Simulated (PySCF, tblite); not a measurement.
**C5H11AsO: geometry, infrared bands and NMR shifts**

Aim: predict the infrared bands and NMR shifts of C5H11AsO (`C[AsH][C@@H](C)C(C)=O`).

Computed with tblite 0.8.0 and PySCF 2.14.0, with density-fitted response routines of our own, on a single molecule in the gas phase. Atoms count from 0, in the outputs and in this text.

## (1) Starting geometry

18 atoms, charge 0, multiplicity 1; geometry from: force field or distance geometry start.

Bonds of the start (Å): C0–As1 1.98, As1–C2 1.96, C2–C3 1.54, C2–C4 1.52, C4–C5 1.50, C4–O6 1.21, C0–H7 1.11, C0–H8 1.11, C0–H9 1.10, As1–H10 1.56, C2–H11 1.11, C3–H12 1.09, C3–H13 1.12, C3–H14 1.11, C5–H15 1.12, C5–H16 1.11, C5–H17 1.11.

## (2) Relaxing the molecule with GFN2-xTB

The job: settings as JSON, then the geometry in Å.

```
{"job": {"kind": "relax", "xc": "GFN2-xTB", "basis": "xTB"}, "charge": 0, "multiplicity": 1}
C      2.148400     0.306400     1.060900
As     1.596800    -1.050800    -0.267400
C     -0.119300    -0.182700    -0.659200
C     -0.721800    -0.763500    -1.948200
C     -1.077900    -0.359100     0.505400
C     -1.636600     0.822600     1.236500
O     -1.397300    -1.479200     0.847800
H      2.019100     1.330500     0.639900
H      1.522000     0.206600     1.975600
H      3.201500     0.157000     1.333400
H      2.335300    -0.320900    -1.426300
H      0.059800     0.897100    -0.842000
H     -0.033200    -0.598900    -2.780500
H     -0.879700    -1.865000    -1.829300
H     -1.694000    -0.273000    -2.171500
H     -1.336700     0.764200     2.319100
H     -1.254300     1.783300     0.824200
H     -2.740800     0.811600     1.169900
```

Started as:

```bash
$ OMP_NUM_THREADS=1 python probes_run.py task.json out
```

This one command runs all jobs of the session in turn.

What it wrote:

```text
step      E/eV     max force
  0    -618.26378    1.361
  1    -618.35664    0.573
  2    -618.38383    0.675
  3    -618.39618    0.372
  4    -618.40397    0.259
  5    -618.41363    0.234
  6    -618.41968    0.272
  7    -618.42701    0.185
  8    -618.43196    0.186
  9    -618.43670    0.153
 10    -618.44021    0.142
 11    -618.44290    0.122
 12    -618.44490    0.109
 13    -618.44661    0.096
 14    -618.44815    0.107
 15    -618.44946    0.109
 16    -618.45054    0.102
 17    -618.45147    0.090
 18    -618.45229    0.081
 19    -618.45301    0.076
 20    -618.45364    0.068
 21    -618.45420    0.052
 22    -618.45469    0.047
 23    -618.45515    0.062
 24    -618.45557    0.074
 25    -618.45593    0.063
 26    -618.45619    0.038
 27    -618.45637    0.034
 28    -618.45654    0.033
 29    -618.45678    0.053
 30    -618.45710    0.058
 31    -618.45747    0.050
 32    -618.45782    0.043
 33    -618.45818    0.044
 34    -618.45866    0.071
 35    -618.45941    0.091
 36    -618.46043    0.117
 37    -618.46158    0.107
 38    -618.46267    0.080
 39    -618.46368    0.081
 40    -618.46476    0.095
 41    -618.46603    0.120
 42    -618.46721    0.102
 43    -618.46805    0.082
 44    -618.46862    0.085
 45    -618.46890    0.097
 46    -618.46951    0.087
 47    -618.46996    0.055
 48    -618.47064    0.044
 49    -618.47100    0.052
 50    -618.47149    0.063
 51    -618.47208    0.070
 52    -618.47310    0.086
 53    -618.47423    0.079
 54    -618.47548    0.093
 55    -618.47632    0.089
 56    -618.47699    0.064
 57    -618.47776    0.075
 58    -618.47934    0.124
 59    -618.48086    0.126
 60    -618.48280    0.116
 61    -618.48458    0.105
 62    -618.48619    0.094
 63    -618.48721    0.134
 64    -618.48867    0.107
 65    -618.49013    0.102
 66    -618.49188    0.096
 67    -618.49322    0.094
 68    -618.49507    0.102
 69    -618.49677    0.091
 70    -618.49815    0.076
 71    -618.49901    0.102
 72    -618.49982    0.061
 73    -618.50068    0.070
 74    -618.50156    0.072
 75    -618.50248    0.080
 76    -618.50342    0.080
 77    -618.50450    0.086
 78    -618.50553    0.092
 79    -618.50596    0.087
 80    -618.50640    0.074
 81    -618.50669    0.037
 82    -618.50690    0.047
 83    -618.50720    0.059
 84    -618.50745    0.068
 85    -618.50771    0.044
 86    -618.50791    0.028
 87    -618.50814    0.042
 88    -618.50839    0.044
 89    -618.50862    0.057
 90    -618.50879    0.032
 91    -618.50894    0.030
 92    -618.50914    0.059
 93    -618.50945    0.071
 94    -618.50987    0.077
 95    -618.51038    0.051
 96    -618.51072    0.059
 97    -618.51121    0.064
 98    -618.51188    0.071
 99    -618.51280    0.090
100    -618.51343    0.065
101    -618.51387    0.049
102    -618.51421    0.055
103    -618.51452    0.055
104    -618.51489    0.036
105    -618.51529    0.033
106    -618.51551    0.038
107    -618.51573    0.035
108    -618.51588    0.027
109    -618.51601    0.029
110    -618.51612    0.031
111    -618.51626    0.033
112    -618.51643    0.039
113    -618.51659    0.037
114    -618.51668    0.022
115    -618.51675    0.029
116    -618.51680    0.025
117    -618.51686    0.027
118    -618.51694    0.027
119    -618.51703    0.030
120    -618.51714    0.027
121    -618.51724    0.022
122    -618.51734    0.018
123    -618.51744    0.020
124    -618.51754    0.021
125    -618.51761    0.015
126    -618.51764    0.010
127    -618.51766    0.010
```

The steps of the relaxation: (not every step is listed)

```csv
step,energy from step 0 (eV),largest force (eV/Å)
0,0.0000,1.3615
1,-0.0929,0.5727
2,-0.1200,0.6747
3,-0.1324,0.3719
4,-0.1402,0.2587
5,-0.1499,0.2336
6,-0.1559,0.2717
7,-0.1632,0.1853
8,-0.1682,0.1864
19,-0.1892,0.0760
30,-0.1933,0.0577
41,-0.2023,0.1203
52,-0.2093,0.0864
63,-0.2234,0.1338
74,-0.2378,0.0720
85,-0.2439,0.0441
96,-0.2469,0.0589
107,-0.2519,0.0352
118,-0.2532,0.0266
122,-0.2536,0.0181
123,-0.2537,0.0203
124,-0.2538,0.0213
125,-0.2538,0.0152
126,-0.2539,0.0105
127,-0.2539,0.0099
```

Distances of close pairs at the start and the end, largest changes first:

```csv
bond,before (Å),after (Å),change (Å)
As1–C2,1.963,2.006,+0.043
As1–H10,1.556,1.517,-0.039
C5–H15,1.125,1.087,-0.038
C3–H13,1.119,1.090,-0.029
C0–H7,1.115,1.090,-0.025
C5–H16,1.113,1.090,-0.023
C0–H8,1.113,1.090,-0.023
C3–H14,1.112,1.091,-0.021
```

The final coordinates are the input of the step that follows.

## (3) Harmonic vibrations with GFN2-xTB

The job: settings as JSON, then the geometry in Å.

```
{"job": {"kind": "ir", "xc": "GFN2-xTB", "basis": "xTB"}, "charge": 0, "multiplicity": 1}
C      2.295317     0.252962     1.030072
As     1.627970    -1.014966    -0.323741
C     -0.121498    -0.088732    -0.646305
C     -0.854020    -0.738914    -1.820758
C     -0.894736    -0.322212     0.615289
C     -1.788235     0.794491     1.082778
O     -0.776352    -1.361913     1.222532
H      2.075686     1.285483     0.759270
H      1.828056     0.030286     1.989106
H      3.373118     0.142948     1.146107
H      2.300425    -0.296660    -1.478157
H      0.003656     0.982835    -0.838869
H     -0.237749    -0.686765    -2.719122
H     -1.048745    -1.787669    -1.597653
H     -1.803610    -0.240265    -2.018642
H     -2.407504     0.466714     1.913777
H     -1.164755     1.626976     1.408032
H     -2.415783     1.141724     0.264627
```

What it wrote:

```text
mode    cm-1     km/mol
  1      31.1      5.89
  2      65.9      1.84
  3     121.3      0.91
  4     129.9      4.88
  5     170.2      3.24
  6     175.2      0.11
  7     219.9      3.81
  8     223.1      0.44
  9     265.4      0.96
 10     319.5      5.78
 11     517.0      6.26
 12     572.5     53.77
 13     585.4      6.97
 14     637.5     30.53
 15     667.3      4.63
 16     729.6     56.23
 17     805.9     35.82
 18     849.4     18.60
 19     895.1     77.03
 20     959.9     15.08
 21     988.9     34.23
 22     998.7      6.07
 23    1059.8      3.74
 24    1076.9     12.69
 25    1133.0     72.09
 26    1207.8     47.81
 27    1283.9     61.40
 28    1307.6      2.22
 29    1364.9     35.89
 30    1399.9      1.52
 31    1450.9     10.18
 32    1454.3      0.67
 33    1459.3     10.59
 34    1464.5      3.12
 35    1485.2      5.73
 36    1489.0      7.28
 37    1736.6    236.59
 38    1849.3    817.34
 39    2895.9     39.04
 40    2975.0     26.03
 41    2986.8      7.40
 42    2986.9     65.47
 43    2991.3      6.88
 44    2992.9     56.32
 45    3007.3      4.78
 46    3009.5     20.21
 47    3027.6      9.00
 48    3050.5     14.27
```

The strongest bands and the atoms that carry them (share of the mass-weighted mode):

```csv
cm⁻¹,km/mol,atoms
730,56.2,"H10 64 %, C5 11 %"
895,77.0,"H10 36 %, H8 27 %, C0 15 %, H7 14 %"
1133,72.1,"H11 42 %, C4 21 %, H15 13 %"
1284,61.4,"H11 41 %, C2 26 %, C4 16 %"
1737,236.6,"C4 62 %, O6 36 %"
1849,817.3,H10 98 %
2987,65.5,"H8 45 %, H9 24 %, H12 15 %"
2993,56.3,"H14 63 %, H12 20 %"
```

## (4) NMR shieldings: PBE0/pcSseg-1

The job, as its differences from that of step 3:

```diff
@@ -1,2 +1,2 @@
-{"job": {"kind": "ir", "xc": "GFN2-xTB", "basis": "xTB"}, "charge": 0, "multiplicity": 1}
+{"job": {"kind": "nmr", "xc": "PBE0", "basis": "pcSseg-1"}, "charge": 0, "multiplicity": 1}
 C      2.295317     0.252962     1.030072
```

With the program's defaults for keys left out, this is: GIAO PBE0/pcSseg-1 NMR shielding, non-relativistic, gas phase.

What it wrote:

```text
coarse grid: 65608 points
cycle   1  E = -2507.2312874582  dE = -1.455e-01  |g| = 1.057e+00  |ddm| = 3.808e+00
cycle   2  E = -2506.8434059358  dE =  3.879e-01  |g| = 1.695e+00  |ddm| = 2.519e+00
cycle   3  E = -2507.3580171820  dE = -5.146e-01  |g| = 3.847e-01  |ddm| = 2.137e+00
cycle   4  E = -2507.3837539174  dE = -2.574e-02  |g| = 9.095e-02  |ddm| = 3.315e-01
cycle   5  E = -2507.3852527923  dE = -1.499e-03  |g| = 2.375e-02  |ddm| = 1.141e-01
cycle   6  E = -2507.3854011111  dE = -1.483e-04  |g| = 6.658e-03  |ddm| = 3.301e-02
cycle   7  E = -2507.3854110894  dE = -9.978e-06  |g| = 1.800e-03  |ddm| = 6.475e-03
final grid: 139416 points
cycle   8  E = -2507.3853566646  dE =  9.080e-07  |g| = 2.891e-03  |ddm| = 5.715e-03
cycle   9  E = -2507.3853527568  dE =  3.908e-06  |g| = 5.408e-03  |ddm| = 7.119e-03
cycle  10  E = -2507.3853583684  dE = -5.612e-06  |g| = 5.954e-04  |ddm| = 4.583e-03
cycle  11  E = -2507.3853584481  dE = -7.972e-08  |g| = 6.883e-05  |ddm| = 5.498e-04
cycle  12  E = -2507.3853584490  dE = -9.277e-10  |g| = 1.443e-05  |ddm| = 7.922e-05
converged SCF energy = -2507.3853584490

GIAO shielding tensors (ppm)
atom      isotropic    diamagn.    paramagn.     s11        s22        s33       span
  0 C      181.582     249.258     -67.676    166.508    185.302    192.937     26.429
  1 As    1509.541    2874.230   -1364.688   1376.878   1499.127   1652.619    275.741
  2 C      134.518     252.133    -117.615    113.621    130.894    159.039     45.417
  3 C      166.755     245.787     -79.031    153.678    159.794    186.794     33.115
  4 C      -33.419     251.844    -285.263   -119.264    -83.829    102.837    222.101
  5 C      154.097     252.306     -98.209    129.970    141.043    191.276     61.306
  6 O     -328.268     402.345    -730.612   -896.245   -426.910    338.352   1234.597
  7 H       30.570      31.466      -0.895     25.027     28.652     38.031     13.005
  8 H       30.870      30.734       0.137     25.979     29.191     37.442     11.463
  9 H       30.891      28.442       2.449     25.308     27.206     40.159     14.851
 10 H       28.373      31.105      -2.733     21.881     24.522     38.714     16.833
 11 H       28.590      35.084      -6.494     25.793     27.162     32.813      7.020
 12 H       30.248      29.838       0.410     25.234     28.846     36.662     11.428
 13 H       30.360      29.969       0.391     26.073     29.168     35.840      9.767
 14 H       30.122      29.550       0.572     24.929     28.225     37.211     12.282
 15 H       29.638      29.044       0.595     26.022     27.379     35.513      9.491
 16 H       29.704      30.951      -1.247     26.547     29.561     33.004      6.457
 17 H       29.129      30.378      -1.249     25.554     29.348     32.486      6.933
```

Run time: 28 s. Hardware: 1 thread of Arm Neoverse V2, shared host; peak memory 1 GiB.

The references, computed at this level on geometries of the same kind, shield at (ppm): 1H TMS 31.72, 13C TMS 186.9, 17O H2O 336.1, 75As AsH3 1989. Their shielding less the atom's gives the shift. The references are single molecules in the gas phase, so shifts against H2O, NH3, PH3, H3PO4 or CFCl3 are not on the usual liquid scales and can be off by tens of ppm. Shifts against hydride references such as AlH4− lie on their own scale. Atoms listed in one row are averaged.

```csv
atoms,environment,σ (ppm),δ (ppm)
C4,ketone carbonyl carbon,-33.4,220.3
C2,"sp3 CH bonded to As, α to a carbonyl",134.5,52.4
C5,methyl carbon α to a carbonyl,154.1,32.8
C3,methyl carbon,166.8,20.2
C0,methyl carbon bonded to As,181.6,5.3
H10,hydrogen on an arsenic bonded to 2 C,28.37,3.34
H11,"hydrogen on an sp3 CH bonded to As, α to a carbonyl",28.59,3.13
"H15, H16, H17",hydrogen on a methyl carbon α to a carbonyl,29.49,2.23
"H12, H13, H14",hydrogen on a methyl carbon,30.24,1.47
"H7, H8, H9",hydrogen on a methyl carbon bonded to As,30.78,0.94
As1,"arsenic bonded to 2 C, H",1510,479
O6,ketone oxygen,-328.3,664.3
```

Charges from the same density, by scheme (e):

```csv
atoms,Mulliken,IAO,Hirshfeld,ESP fit
C0,-0.44,-0.61,-0.18,-0.18
As1,0.15,0.40,0.18,-0.13
C2,-0.51,-0.32,-0.09,-0.09
C3,-0.19,-0.41,-0.12,-0.62
C4,0.21,0.39,0.17,0.79
C5,-0.23,-0.47,-0.12,-0.61
O6,-0.36,-0.42,-0.23,-0.52
```

Mayer bond orders: C0–As1 1.03, As1–C2 0.95, C2–C3 1.00, C2–C4 0.88, C4–C5 1.01, C4–O6 1.99.

## (5) Summary of results

| quantity | value |
| --- | --- |
| strongest single infrared mode (GFN2-xTB) | 1849 cm⁻¹, 817 km/mol |
| zero-point energy (GFN2-xTB) | 90.2 kcal/mol |
| 13C shifts against TMS (PBE0/pcSseg-1) | 220.3, 52.4, 32.8, 20.2, 5.3 ppm |
| 1H shifts against TMS (PBE0/pcSseg-1, means over atoms taken as alike) | 3.34, 3.13, 2.23, 1.47, 0.94 ppm |
| 75As shifts against AsH3 (PBE0/pcSseg-1) | 479 ppm |
| 17O shifts against H2O (PBE0/pcSseg-1) | 664.3 ppm |

In words: The optimisation took 127 steps and gained 0.254 eV; among the close pairs (by a distance rule), As1–C2 changed most, from 1.963 to 2.006 Å. No mode is imaginary among the 48: a minimum at this level. The strongest single mode, at 1849 cm⁻¹, moves mainly H10. GFN2-xTB is a fitted tight-binding method: band positions and strengths are rough. Its intensities can rank the bands wrongly. C4 (ketone carbonyl carbon) lies farthest downfield among carbon, at 220.3 ppm; low-lying n→π* states of the double bond to the heteroatom give a large paramagnetic term (-285 ppm). At PBE0/pcSseg-1: The largest span, 1235 ppm, is at O6, where the paramagnetic term is -731 ppm. Spin-orbit coupling is left out, which matters for shieldings and couplings at and beside the heavy atoms.
